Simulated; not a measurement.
# KI6: what a guessed cell relaxes into, part 2 of 3

The task: take a trial cell of KI6 to zero force and stress.

DFT PBE, scalar-relativistic, plane waves, PAW.

## Step 3: A loose first relaxation

Input file input.yaml:

```yaml
crystal:
  lattice:
    - [6.58586542, 0.0, 0.0]
    - [0.0, 6.58586542, 0.0]
    - [0.0, 0.0, 6.58586542]
  atoms:
    - { symbol: K, position: [0.5, 0.5, 0.5] }
    - { symbol: I, position: [0.0, 0.0, 0.2992] }
    - { symbol: I, position: [0.0, 0.0, 0.7008] }
    - { symbol: I, position: [0.2992, 0.0, 0.0] }
    - { symbol: I, position: [0.7008, 0.0, 0.0] }
    - { symbol: I, position: [0.0, 0.2992, 0.0] }
    - { symbol: I, position: [0.0, 0.7008, 0.0] }
basis:
  ecutwfc: 420
kpoints:
  mp_grid: { grid: [4, 4, 4] }
hamiltonian:
  xc: pbe
scf:
  occupations: { method: gaussian, width: 0.1 }
  lower_state_search: "off"
output:
  forces: true
  stress: true
  eigenvalues: true
relax:
  adjacent_minimum: "off"
  f_tol: 0.04
  max_steps: 70
  cell: { stress_tol: 0.4 }
```

Run with:

```bash
dft run input.yaml --threads 1 --pin off --max-ram 2048MiB --backend cpu --events-out ev --progress --plain --runs-dir out
```

The program printed:

```text
Warning: RAYON_NUM_THREADS=1 ignored (pool sized by the plan → 1); use --threads N
Engine: dft, aarch64-unknown-linux-gnu
Pseudopotentials: kind: paw
Pseudopotential: K, paw, valence charge 9, recommended cutoff 420 eV (normal), K.paw
Pseudopotential: I, paw, valence charge 17, recommended cutoff 420 eV (normal), I.paw
Functional definition: PBE
  parameter kappa = 0.804
  parameter beta = 0.06672455060314922
  exchange = pbe_x(kappa = kappa, mu = beta*pi^2/3)
  correlation = pbe_c(beta = beta)
Crystal: 7 atoms, lattice volume = 285.653 Å³
Basis set: ecut = 420 eV, 5575 PW (Γ), exchange–correlation on 90×90×90 points (8 copies of the dense FFT grid, shifted against one another)
Bands: 67, of which v1, the nominal top of the filled ones, is band 56 counted from 1 (55 counted from 0)
Symmetry: 48 space group operations
Space group: Pm-3m (ITA 221), of the structure as read, at distance tolerance 6.6e-5 Å
k-points: 10 of 64
Non-local potential: K, projectors of the file, l = 0: 3, l = 1: 2, l = 2: 2
Non-local potential: I, projectors of the file, l = 0: 2, l = 1: 2, l = 2: 2, l = 3: 2
PAW form: soft (Blöchl's): semilocal exchange-correlation on the pseudo side does not see the compensation charge
PAW one-centre angular grid: K, 110 points (default); XC on 64 Gauss nodes
PAW one-centre angular grid: I, 590 points (default); XC on 64 Gauss nodes
Initial density: superposition of atomic densities (neutral atoms: chi_scale 0, normalization atom), corrected by the library's trained network
Initial wavefunctions: pseudopotential atomic-orbital guess
Functional: x = pbe(κ = 0.804, μ = 0.2195149727645171), c = pbe(β = 0.06672455060314922)
SCF iter   1: F=—  HF=-46602.711950 eV  |F-HF|=—  |Δ(HF+E_count)|=         —  Δρ=3.44e-3  dr2=1.24e-1  ethr=1.77e-3  ⟨swp⟩=11.5  Hψ=3473  notcnv=0
preconditioner: auto → LDOS  [metal: Δε(μ)=0.079 eV  Ē_g=11.180 eV  σ=0.100 eV  W_gap=0.41  n_scr=56 (ndim 8)  ℏωp=15.4 eV  f_vac=0.337  D(μ)=6.07/eV (n_scr^D=32)  β→1.0]
SCF iter   2: F=—  HF=-46602.702556 eV  |F-HF|=—  |Δ(HF+E_count)|=   9.39e-3  Δρ=4.15e-3  dr2=9.09e-2  ethr=1.11e-4  ⟨swp⟩=3.0  Hψ=1482  notcnv=0  defer=56
SCF iter   3: F=—  HF=-46602.681552 eV  |F-HF|=—  |Δ(HF+E_count)|=   2.10e-2  Δρ=1.12e-3  dr2=8.09e-3  ethr=8.19e-5  ⟨swp⟩=2.4  Hψ=1247  notcnv=0  defer=56
SCF iter   4: F=—  HF=-46602.679718 eV  |F-HF|=—  |Δ(HF+E_count)|=   1.83e-3  Δρ=1.92e-4  dr2=1.82e-4  ethr=7.29e-6  ⟨swp⟩=3.0  Hψ=1297  notcnv=0  defer=56
SCF iter   5: F=—  HF=-46602.679698 eV  |F-HF|=—  |Δ(HF+E_count)|=   1.98e-5  Δρ=3.47e-5  dr2=3.31e-6  ethr=1.64e-7  ⟨swp⟩=3.0  Hψ=1411  notcnv=0  defer=56
SCF iter   6: F=—  HF=-46602.679656 eV  |F-HF|=—  |Δ(HF+E_count)|=   4.20e-5  Δρ=6.89e-6  dr2=1.76e-7  ethr=2.98e-9  ⟨swp⟩=2.0  Hψ=911  notcnv=0  defer=56
SCF iter   7: F=-46602.679656 eV  HF=-46602.679656 eV  |F-HF|=2.62e-10  |Δ(HF+E_count)|=   1.46e-7  Δρ=1.88e-6  dr2=7.82e-9  ethr=9.01e-11  ⟨swp⟩=14.2  Hψ=3375  notcnv=0
SCF 1 converged in 7 iterations: F = -46602.679656 eV  dr2 = 7.82e-9
relax step   1: F+E_penalty+E_count = -46602.67965614 eV  Δ(F+E_penalty+E_count) = +0.000e0 eV  max|allowed force component| = 5.488e0 eV/Å  Δτ_max = 0.0000 Å  P = +25.541 GPa  Ω = 285.653 Å³  (7 SCF iters, dr2 threshold 1.00e-7 eV, accepted)
Crystal: 7 atoms, lattice volume = 329.746 Å³
Basis set: ecut = 420 eV, 6451 PW (Γ), exchange–correlation on 90×90×90 points (8 copies of the dense FFT grid, shifted against one another)
Initial density: handed on by an earlier stage of this run
Initial wavefunctions: those handed on with the density
iter 1 solved again at ethr=5.82e-4 eV; its pass at ethr=3.10e-3 eV (dr2=6.46e-1 eV) is discarded
SCF iter   1: F=—  HF=-46608.239021 eV  |F-HF|=—  |Δ(HF+E_count)|=         —  Δρ=1.10e-2  dr2=6.44e-1  ethr=5.82e-4  ⟨swp⟩=1.7  Hψ=4462  notcnv=0
preconditioner: auto → LDOS  [insulator: Δε(μ)=0.098 eV  Ē_g=11.028 eV  σ=0.100 eV  W_gap=0.51  n_scr=80 (ndim 8)  ℏωp=14.3 eV  f_vac=0.359  D(μ)=4.73/eV (n_scr^D=26)  ε∞_Penn≈2.7  β→1.0]
SCF iter   2: F=—  HF=-46608.099981 eV  |F-HF|=—  |Δ(HF+E_count)|=   1.39e-1  Δρ=5.25e-3  dr2=1.94e-1  ethr=5.81e-4  ⟨swp⟩=5.1  Hψ=1565  notcnv=0  defer=7
SCF iter   3: F=—  HF=-46608.062681 eV  |F-HF|=—  |Δ(HF+E_count)|=   3.73e-2  Δρ=2.69e-3  dr2=5.52e-2  ethr=1.75e-4  ⟨swp⟩=3.2  Hψ=1436  notcnv=0  defer=27
SCF iter   4: F=—  HF=-46608.049480 eV  |F-HF|=—  |Δ(HF+E_count)|=   1.32e-2  Δρ=7.26e-4  dr2=5.93e-3  ethr=4.98e-5  ⟨swp⟩=3.0  Hψ=1230  notcnv=0  defer=28
SCF iter   5: F=—  HF=-46608.048767 eV  |F-HF|=—  |Δ(HF+E_count)|=   7.12e-4  Δρ=3.03e-4  dr2=5.02e-4  ethr=5.34e-6  ⟨swp⟩=2.0  Hψ=863  notcnv=0  defer=28
SCF iter   6: F=—  HF=-46608.048747 eV  |F-HF|=—  |Δ(HF+E_count)|=   2.08e-5  Δρ=9.56e-5  dr2=3.24e-5  ethr=4.52e-7  ⟨swp⟩=2.8  Hψ=1275  notcnv=0  defer=28
SCF iter   7: F=—  HF=-46608.048775 eV  |F-HF|=—  |Δ(HF+E_count)|=   2.80e-5  Δρ=3.35e-5  dr2=4.27e-6  ethr=2.92e-8  ⟨swp⟩=2.0  Hψ=811  notcnv=0  defer=28
SCF iter   8: F=-46608.048775 eV  HF=-46608.048776 eV  |F-HF|=6.27e-8  |Δ(HF+E_count)|=   9.95e-7  Δρ=5.50e-6  dr2=1.75e-7  ethr=6.31e-10  ⟨swp⟩=13.5  Hψ=3648  notcnv=0
SCF 2 converged in 8 iterations: F = -46608.048775 eV  dr2 = 1.75e-7
relax step   2: F+E_penalty+E_count = -46608.04877549 eV  Δ(F+E_penalty+E_count) = -5.369e0 eV  max|allowed force component| = 5.390e0 eV/Å  Δτ_max = 0.1869 Å  P = +16.888 GPa  Ω = 329.746 Å³  energy of the carried Pulay correction = -4.455e-3 eV  (8 SCF iters, dr2 threshold 7.00e-7 eV, accepted)
Crystal: 7 atoms, lattice volume = 358.874 Å³
Basis set: ecut = 420 eV, 7075 PW (Γ), exchange–correlation on 90×90×90 points (8 copies of the dense FFT grid, shifted against one another)
iter 1 solved again at ethr=2.74e-5 eV; its pass at ethr=3.10e-3 eV (dr2=3.04e-2 eV) is discarded
SCF iter   1: F=—  HF=-46611.382056 eV  |F-HF|=—  |Δ(HF+E_count)|=         —  Δρ=3.51e-3  dr2=3.02e-2  ethr=2.74e-5  ⟨swp⟩=1.9  Hψ=4162  notcnv=0
preconditioner: auto → LDOS  [metal: Δε(μ)=0.085 eV  Ē_g=10.485 eV  σ=0.100 eV  W_gap=0.44  n_scr=80 (ndim 8)  ℏωp=13.7 eV  f_vac=0.392  D(μ)=3.50/eV (n_scr^D=18)  β→1.0]
SCF iter   2: F=—  HF=-46611.374948 eV  |F-HF|=—  |Δ(HF+E_count)|=   7.11e-3  Δρ=1.52e-3  dr2=5.66e-3  ethr=2.72e-5  ⟨swp⟩=3.9  Hψ=1401  notcnv=0
SCF iter   3: F=—  HF=-46611.373176 eV  |F-HF|=—  |Δ(HF+E_count)|=   1.77e-3  Δρ=5.75e-4  dr2=1.66e-3  ethr=5.10e-6  ⟨swp⟩=2.0  Hψ=1337  notcnv=0
SCF iter   4: F=—  HF=-46611.372699 eV  |F-HF|=—  |Δ(HF+E_count)|=   4.77e-4  Δρ=1.34e-4  dr2=6.46e-5  ethr=1.49e-6  ⟨swp⟩=2.0  Hψ=1222  notcnv=0
SCF iter   5: F=—  HF=-46611.372631 eV  |F-HF|=—  |Δ(HF+E_count)|=   6.78e-5  Δρ=3.46e-5  dr2=3.98e-6  ethr=5.82e-8  ⟨swp⟩=2.0  Hψ=897  notcnv=0
SCF iter   6: F=-46611.372634 eV  HF=-46611.372634 eV  |F-HF|=3.37e-7  |Δ(HF+E_count)|=   2.58e-6  Δρ=1.35e-5  dr2=6.52e-7  ethr=6.31e-10  ⟨swp⟩=9.3  Hψ=3272  notcnv=0
SCF 3 converged in 6 iterations: F = -46611.372634 eV  dr2 = 6.52e-7
relax step   3: F+E_penalty+E_count = -46611.37263394 eV  Δ(F+E_penalty+E_count) = -3.324e0 eV  max|allowed force component| = 1.856e0 eV/Å  Δτ_max = 0.0387 Å  P = +10.684 GPa  Ω = 358.874 Å³  energy of the carried Pulay correction = -7.066e-3 eV  (6 SCF iters, dr2 threshold 7.00e-7 eV, accepted)
[... from here on, the SCF cycles and remarks between the steps are left out ...]
relax step   4: F+E_penalty+E_count = -46613.85202560 eV  Δ(F+E_penalty+E_count) = -2.479e0 eV  max|allowed force component| = 4.547e-1 eV/Å  Δτ_max = 0.0112 Å  P = +4.987 GPa  Ω = 409.486 Å³  energy of the carried Pulay correction = -1.109e-2 eV  (7 SCF iters, dr2 threshold 7.00e-7 eV, accepted)
relax step   5: F+E_penalty+E_count = -46614.82527016 eV  Δ(F+E_penalty+E_count) = -9.732e-1 eV  max|allowed force component| = 1.054e-1 eV/Å  Δτ_max = 0.0016 Å  P = +0.815 GPa  Ω = 464.929 Å³  energy of the carried Pulay correction = -1.490e-2 eV  (7 SCF iters, dr2 threshold 7.00e-7 eV, accepted)
relax step   6: F+E_penalty+E_count = -46614.85842251 eV  Δ(F+E_penalty+E_count) = -3.315e-2 eV  max|allowed force component| = 1.430e-1 eV/Å  Δτ_max = 0.0039 Å  P = -0.079 GPa  Ω = 478.235 Å³  energy of the carried Pulay correction = -1.573e-2 eV  (6 SCF iters, dr2 threshold 7.00e-7 eV, accepted)
relax step   7: F+E_penalty+E_count = -46614.86043489 eV  Δ(F+E_penalty+E_count) = -2.012e-3 eV  max|allowed force component| = 1.029e-1 eV/Å  Δτ_max = 0.0021 Å  P = -0.032 GPa  Ω = 477.855 Å³  energy of the carried Pulay correction = -1.571e-2 eV  (3 SCF iters, dr2 threshold 7.00e-7 eV, accepted)
relax step   8: F+E_penalty+E_count = -46614.86256432 eV  Δ(F+E_penalty+E_count) = -2.129e-3 eV  max|allowed force component| = 5.899e-3 eV/Å  Δτ_max = 0.0057 Å  P = -0.006 GPa  Ω = 478.267 Å³  energy of the carried Pulay correction = -1.573e-2 eV  (4 SCF iters, dr2 threshold 6.62e-7 eV, accepted)
relax step   9: F+E_penalty+E_count = -46615.38212953 eV  Δ(F+E_penalty+E_count) = -5.196e-1 eV  max|allowed force component| = 1.100e-2 eV/Å  Δτ_max = 0.0000 Å  P = +1.933 GPa  Ω = 478.267 Å³  stress off target by 1.93e0 GPa  SCF on the basis re-selected at this cell (its energy is not comparable with the rows above)  (8 SCF iters)
relax step  10: F+E_penalty+E_count = -46615.83703577 eV  Δ(F+E_penalty+E_count) = -4.549e-1 eV  max|allowed force component| = 9.618e-2 eV/Å  Δτ_max = 0.0278 Å  P = +0.511 GPa  Ω = 541.263 Å³  energy of the carried Pulay correction = -3.912e-3 eV  (7 SCF iters, dr2 threshold 7.00e-7 eV, accepted)
relax step  11: F+E_penalty+E_count = -46615.91255103 eV  Δ(F+E_penalty+E_count) = -7.552e-2 eV  max|allowed force component| = 1.057e-1 eV/Å  Δτ_max = 0.0422 Å  P = +0.006 GPa  Ω = 599.475 Å³  energy of the carried Pulay correction = -8.308e-3 eV  (6 SCF iters, dr2 threshold 6.52e-7 eV, accepted)
relax step  12: F+E_penalty+E_count = -46615.91701458 eV  Δ(F+E_penalty+E_count) = -4.464e-3 eV  max|allowed force component| = 2.650e-2 eV/Å  Δτ_max = 0.0118 Å  P = -0.015 GPa  Ω = 591.563 Å³  energy of the carried Pulay correction = -7.668e-3 eV  (5 SCF iters, dr2 threshold 6.99e-7 eV, accepted)
Basis set: ecut = 420 eV, 11513 PW (Γ), exchange–correlation on 120×120×120 points (8 copies of the dense FFT grid, shifted against one another)
iter 1 solved again at ethr=9.24e-7 eV; its pass at ethr=3.10e-3 eV (dr2=1.03e-3 eV) is discarded
SCF iter   1: F=—  HF=-46615.746750 eV  |F-HF|=—  |Δ(HF+E_count)|=         —  Δρ=1.33e-3  dr2=8.84e-4  ethr=9.24e-7  ⟨swp⟩=3.6  Hψ=4881  notcnv=0
preconditioner: auto → Resta (q_TF=auto, 2.064 Å⁻¹)  ε∞=2.6  [insulator: Δε(μ)=0.196 eV  Ē_g=8.021 eV  σ=0.100 eV  W_gap=0.78  n_scr=80 (ndim 8)  ℏωp=10.0 eV  f_vac=0.493  D(μ)=1.70/eV (n_scr^D=0)  ε∞_Penn≈2.6  vacuum switching on, ρ_ref=4.7e-3 e/Å³]
SCF iter   2: F=—  HF=-46615.866302 eV  |F-HF|=—  |Δ(HF+E_count)|=   1.20e-1  Δρ=6.67e-4  dr2=7.08e-5  ethr=7.96e-7  ⟨swp⟩=2.8  Hψ=1020  notcnv=0
SCF iter   3: F=—  HF=-46615.915778 eV  |F-HF|=—  |Δ(HF+E_count)|=   4.95e-2  Δρ=2.39e-4  dr2=6.95e-5  ethr=6.38e-8  ⟨swp⟩=3.2  Hψ=1220  notcnv=0
SCF iter   4: F=—  HF=-46615.922814 eV  |F-HF|=—  |Δ(HF+E_count)|=   7.04e-3  Δρ=6.53e-5  dr2=3.60e-5  ethr=6.26e-8  ⟨swp⟩=2.4  Hψ=1046  notcnv=0
SCF iter   5: F=—  HF=-46615.923115 eV  |F-HF|=—  |Δ(HF+E_count)|=   3.01e-4  Δρ=1.70e-5  dr2=2.09e-6  ethr=3.24e-8  ⟨swp⟩=2.0  Hψ=923  notcnv=0
SCF iter   6: F=—  HF=-46615.923055 eV  |F-HF|=—  |Δ(HF+E_count)|=   6.01e-5  Δρ=6.49e-6  dr2=3.49e-7  ethr=1.88e-9  ⟨swp⟩=3.0  Hψ=1340  notcnv=0
SCF iter   7: F=—  HF=-46615.923056 eV  |F-HF|=—  |Δ(HF+E_count)|=   8.30e-7  Δρ=1.85e-6  dr2=2.62e-8  ethr=3.14e-10  ⟨swp⟩=2.0  Hψ=916  notcnv=0
SCF iter   8: F=-46615.923056 eV  HF=-46615.923056 eV  |F-HF|=4.23e-9  |Δ(HF+E_count)|=   9.05e-8  Δρ=3.49e-7  dr2=8.50e-10  ethr=4.04e-12  ⟨swp⟩=8.0  Hψ=3328  notcnv=0
SCF 13 converged in 8 iterations: F = -46615.923056 eV  dr2 = 8.50e-10
relax step  13: F+E_penalty+E_count = -46615.92305561 eV  Δ(F+E_penalty+E_count) = -6.041e-3 eV  max|allowed force component| = 2.667e-2 eV/Å  Δτ_max = 0.0000 Å  P = -0.004 GPa  Ω = 591.563 Å³  stress off target by 3.93e-3 GPa  SCF on the basis re-selected at this cell (its energy is not comparable with the rows above)  (8 SCF iters)
basis re-selected at this cell: Δ(F+E_penalty+E_count) = -6.041e-3 eV, ΔP = +0.011 GPa vs the last step (what re-selecting the basis moved, of the pressure what is left beyond the Pulay correction that the steps carried, after the strain that the cell walked since its last selection, with what the two solves' SCF thresholds leave and, on support functions, any second-order correction that the steps lacked; it is no measure of the basis error at this ecutwfc). The dense FFT grid was sized anew with the basis: this SCF ran on 60×60×60 points, the steps before it on 54×54×54, so part of this shift can come from that change (see relax.cell in the input reference). This SCF's stress stands 3.93e-3 GPa from its target on what of the cell is left free (relax.cell.stress_tol is 4.00e-1 GPa) and its largest allowed force component is 2.67e-2 eV/Å (relax.f_tol is 4.00e-2 eV/Å): within both
SCF converged after 8 iterations
Free energy (F): -46615.923056 eV
Harris-Foulkes:  -46615.923056 eV  (|F-HF|=4.23e-9)
Internal energy: -46615.914539 eV  (E = F + TS)
E sigma→0 (E₀):  -46615.918797 eV
Entropy (-TS):   -0.008517 eV (-1.217 meV/atom)
Fermi energy:    0.624970 eV
--- Per-component energies (eV) ---
  E_band       = -2991.792062
  E_kinetic    = 1381.147854
  E_local      = -20343.523182  (includes V_loc(G=0)·N_el)
  E_nonlocal   = -537.682091
  E_hartree    = 9977.115815
  E_xc         = -899.725835
  E_vxc        = -930.728246  (∫ρ·V_xc dr)
  E_paw        = -29671.874448  (= ΣΔE_a)
  E_vpaw       = -2515.236628  (= ΣTr[D̂ρ^β])
  E_aug_tail   = -0.000048  (compensation charges beyond the density's cutoff)
  E_ewald      = -6521.372603
  E_smearing   = -0.008517  (= −TS)
  E_closure    = -0.000000  (closes the sum)
  Σ components = -46615.923056   (vs F -46615.923056, Δ=0.00e0)
--- Forces (eV/Å), atoms counted from 1 ---
  atom   1  K     -0.00000000     0.00000000    -0.00000000
  atom   2  I     -0.00000000     0.00000000     0.02667430
  atom   3  I      0.00000000    -0.00000000    -0.02667430
  atom   4  I      0.02667430     0.00000000    -0.00000000
  atom   5  I     -0.02667430    -0.00000000     0.00000000
  atom   6  I     -0.00000000     0.02667430     0.00000000
  atom   7  I      0.00000000    -0.02667430    -0.00000000
  max |Σ_I F_I| component: 1.75e-17 eV/Å
--- Stress (GPa, compression-positive) ---
       -0.003930      -0.000000      -0.000000
       -0.000000      -0.003930       0.000000
       -0.000000       0.000000      -0.003930
  P = ⅓ Tr σ = -0.0039 GPa (-0.039 kbar)
--- Band table (eV; the first three rows and the last of 10) ---
  k-point 0: bands = ["-44.3687", "-44.3681", "-44.3681", "-44.3067", "-44.3067", "-44.3067", "-44.2420", "-44.2420", "-44.2420", "-44.2418", "-44.2418", "-44.2418", "-44.2264", "-44.2264", "-44.2264", "-44.2250", "-44.2250", "-44.2250", "-43.9332", "-43.9332", "-43.9331", "-43.9331", "-43.9331", "-43.9326", "-43.9319", "-43.9317", "-43.9317", "-43.9316", "-43.9316", "-43.9316", "-32.3953", "-15.8284", "-15.8284", "-15.8284", "-12.5304", "-12.2103", "-12.2103", "-10.7691", "-10.7691", "-10.7691", "-4.2843", "-2.6762", "-2.6762", "-1.9310", "-1.9310", "-1.9310", "-1.5771", "-1.5771", "-1.5771", "-1.1971", "-1.1971", "-1.1971", "0.3766", "0.3766", "0.3766", "1.2001", "1.2001", "1.2001", "2.1692", "4.4706", "4.4706", "4.9448", "4.9448", "4.9448", "4.9781", "4.9781", "4.9781"]
  k-point 1: bands = ["-44.3686", "-44.3682", "-44.3681", "-44.3067", "-44.3067", "-44.3067", "-44.2420", "-44.2420", "-44.2420", "-44.2419", "-44.2419", "-44.2418", "-44.2264", "-44.2262", "-44.2262", "-44.2252", "-44.2252", "-44.2250", "-43.9332", "-43.9331", "-43.9331", "-43.9331", "-43.9331", "-43.9327", "-43.9319", "-43.9317", "-43.9317", "-43.9316", "-43.9316", "-43.9316", "-32.3953", "-15.8284", "-15.8284", "-15.8284", "-12.4971", "-12.2536", "-12.2103", "-10.7690", "-10.7690", "-10.7594", "-4.1386", "-3.0256", "-2.6761", "-1.9425", "-1.9425", "-1.7506", "-1.7205", "-1.7205", "-1.5807", "-1.1965", "-0.9024", "-0.9024", "0.1576", "0.1576", "0.3767", "1.2012", "1.2783", "1.2783", "2.2920", "4.0871", "4.6034", "4.7958", "4.8652", "4.8652", "4.9301", "5.0291", "5.0291"]
  k-point 2: bands = ["-44.3685", "-44.3683", "-44.3681", "-44.3067", "-44.3067", "-44.3067", "-44.2420", "-44.2419", "-44.2419", "-44.2419", "-44.2419", "-44.2418", "-44.2264", "-44.2257", "-44.2257", "-44.2257", "-44.2257", "-44.2250", "-43.9332", "-43.9332", "-43.9331", "-43.9331", "-43.9330", "-43.9329", "-43.9318", "-43.9318", "-43.9317", "-43.9316", "-43.9316", "-43.9315", "-32.3953", "-15.8284", "-15.8284", "-15.8284", "-12.4452", "-12.3154", "-12.2103", "-10.7689", "-10.7689", "-10.7499", "-3.8794", "-3.4236", "-2.6761", "-1.9614", "-1.9614", "-1.7925", "-1.7925", "-1.6362", "-1.5842", "-1.1960", "-0.5474", "-0.5474", "-0.1688", "-0.1688", "0.3767", "1.2073", "1.3397", "1.3397", "2.4495", "3.6972", "4.7651", "4.8188", "4.8188", "4.8854", "4.9428", "5.0479", "5.0479"]
  k-point 9: bands = ["-44.3683", "-44.3683", "-44.3683", "-44.3071", "-44.3065", "-44.3065", "-44.2426", "-44.2426", "-44.2426", "-44.2413", "-44.2413", "-44.2413", "-44.2258", "-44.2258", "-44.2258", "-44.2256", "-44.2256", "-44.2256", "-43.9333", "-43.9330", "-43.9330", "-43.9330", "-43.9330", "-43.9330", "-43.9318", "-43.9318", "-43.9318", "-43.9318", "-43.9318", "-43.9312", "-32.3953", "-15.8284", "-15.8284", "-15.8284", "-12.3153", "-12.3153", "-12.3153", "-11.1575", "-10.5696", "-10.5696", "-3.3749", "-3.3749", "-3.3749", "-2.2547", "-2.2547", "-2.2547", "-1.1524", "-1.1524", "-1.1524", "-0.5716", "-0.4558", "-0.4558", "-0.4558", "-0.2546", "-0.2546", "-0.2546", "2.0655", "2.0655", "2.4926", "4.4554", "4.4554", "4.4554", "4.7661", "4.7661", "4.7661", "5.1507", "5.1507"]
--- Relaxed structure (11 steps of the walk, 11 accepted, 2 SCFs on fresh bases) ---
  F+E_penalty+E_count = -46615.92305561 eV   max|allowed force component| = 2.667e-2 eV/Å   (the final SCF, on the basis selected at the relaxed cell)
  cell:  # Å, volume = 591.5630 Å³
    - [8.394606284720238, 3.0313334853844925e-33, -4.3012435424648265e-33]
    - [1.13750237340371e-33, 8.394606284720238, 5.1358131850326295e-34]
    - [-6.371618232681104e-33, 5.1358131850326295e-34, 8.394606284720238]
  atoms:
    - { symbol: K, position: [0.49999999999999994, 0.49999999999999994, 0.49999999999999994] }
    - { symbol: I, position: [-6.114665854590771e-20, 2.116615103512206e-19, 0.33084907793726875] }
    - { symbol: I, position: [-6.114665854590724e-20, 2.1166151035122084e-19, 0.669150922062731] }
    - { symbol: I, position: [0.33084907793726875, 2.1166151035121925e-19, -2.8221534713496156e-19] }
    - { symbol: I, position: [0.669150922062731, 2.1166151035121983e-19, -2.822153471349606e-19] }
    - { symbol: I, position: [-6.11466585459094e-20, 0.33084907793726875, -2.8221534713496064e-19] }
    - { symbol: I, position: [-6.114665854590782e-20, 0.669150922062731, -2.8221534713496146e-19] }
```

It took 4.1 min on 1 thread of Arm Neoverse V1, shared host; peak memory 0.81 GiB.

Step by step:

| step | E - E(step 1) (eV/cell) | largest force component (eV/Å) | pressure (GPa) | volume (Å³) |
| --- | --- | --- | --- | --- |
| 1 | 0.0000 | 5.4879 | 25.54 | 285.65 |
| 2 | -5.3691 | 5.3895 | 16.89 | 329.75 |
| 3 | -8.6930 | 1.8560 | 10.68 | 358.87 |
| 4 | -11.1724 | 0.4547 | 4.99 | 409.49 |
| 5 | -12.1456 | 0.1054 | 0.81 | 464.93 |
| 6 | -12.1788 | 0.1431 | -0.08 | 478.24 |
| 7 | -12.1808 | 0.1029 | -0.03 | 477.85 |
| 8 | -12.1829 | 0.0059 | -0.01 | 478.27 |
| 9 | -12.7025 | 0.0110 | 1.93 | 478.27 |
| 10 | -13.1574 | 0.0962 | 0.51 | 541.26 |
| 11 | -13.2329 | 0.1057 | 0.01 | 599.48 |
| 12 | -13.2374 | 0.0265 | -0.02 | 591.56 |
| 13 | -13.2434 | 0.0267 | 0.00 | 591.56 |

Step 1 is the start. Steps 9, 13 each repeat the geometry before them on a plane-wave basis chosen anew, so the energy can jump there without any move.

|  | before | after | change |
| --- | --- | --- | --- |
| a (Å) | 6.586 | 8.395 | +27.5 % |
| b (Å) | 6.586 | 8.395 | +27.5 % |
| c (Å) | 6.586 | 8.395 | +27.5 % |
| volume (Å³/atom) | 40.81 | 84.51 | +107.1 % |
| shortest distance (Å) | 2.645 | 2.840 | +7.4 % |
| space group (0.01 Å) | Pm-3m | Pm-3m | same |

The run keeps the 48 symmetry operations of the start, so it could not have lowered the symmetry.

[end of part 2 of 3]
